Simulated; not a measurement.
# ZrBr3: the cost of one run

Computed with an electronic-structure code (DFT PBE, scalar-relativistic, plane waves, PAW, unless a step's input says otherwise).

### Step 1. The starting structure

The structure is hexagonal, space group P-6m2 (No. 187). The conventional cell has a = 3.951 Å, b = 3.951 Å, c = 9.168 Å, α = 90.00°, β = 90.00°, γ = 120.00°. Zr (site symmetry -6m2) is surrounded by 3 Br at 2.28 Å. Br (site symmetry -6m2) has 3 Zr at 2.28 Å and 2 Br at 2.56 Å in its first shell of neighbours. Around Br (site symmetry 3m) lie 1 Br at 2.56 Å.

As a file:

```
Zr Br
1.0
     3.95124    0.00000    0.00000
    -1.97562    3.42188    0.00000
     0.00000    0.00000    9.16834
Zr Br
1 3
Direct
  0.00000 0.00000 0.00000
  0.66667 0.33333 0.00000
  0.66667 0.33333 0.72041
  0.66667 0.33333 0.27959
```

Recipe of the guess: random cell by space group and Wyckoff sites (P-6m2, No. 187). The dimensions are guesses.

### Step 2. A first look at the guess

Input file input.yaml:

```yaml
crystal:
  lattice:
    - [3.95124324, 0.0, 0.0]
    - [-1.97562162, 3.42187703, 0.0]
    - [0.0, 0.0, 9.1683445]
  atoms:
    - { symbol: Zr, position: [0.0, 0.0, 0.0] }
    - { symbol: Br, position: [0.66666667, 0.33333333, 0.0] }
    - { symbol: Br, position: [0.66666667, 0.33333333, 0.7204135] }
    - { symbol: Br, position: [0.66666667, 0.33333333, 0.2795865] }
basis:
  ecutwfc: 420
kpoints:
  mp_grid: { grid: [6, 6, 2] }
hamiltonian:
  xc: pbe
scf:
  occupations: { method: gaussian, width: 0.1 }
  lower_state_search: "off"
output:
  forces: true
  stress: true
  eigenvalues: true
```

Run with:

```console
> dft run input.yaml --threads 1 --pin off --max-ram 2560MiB --backend cpu --events-out ev --progress --plain --runs-dir out
```

Q: Estimate wall time and peak memory on 1 thread of Intel Xeon at 2.50GHz (Skylake/Cascade Lake), shared host.

About 6.7 s, with a peak of 0.34 GiB.
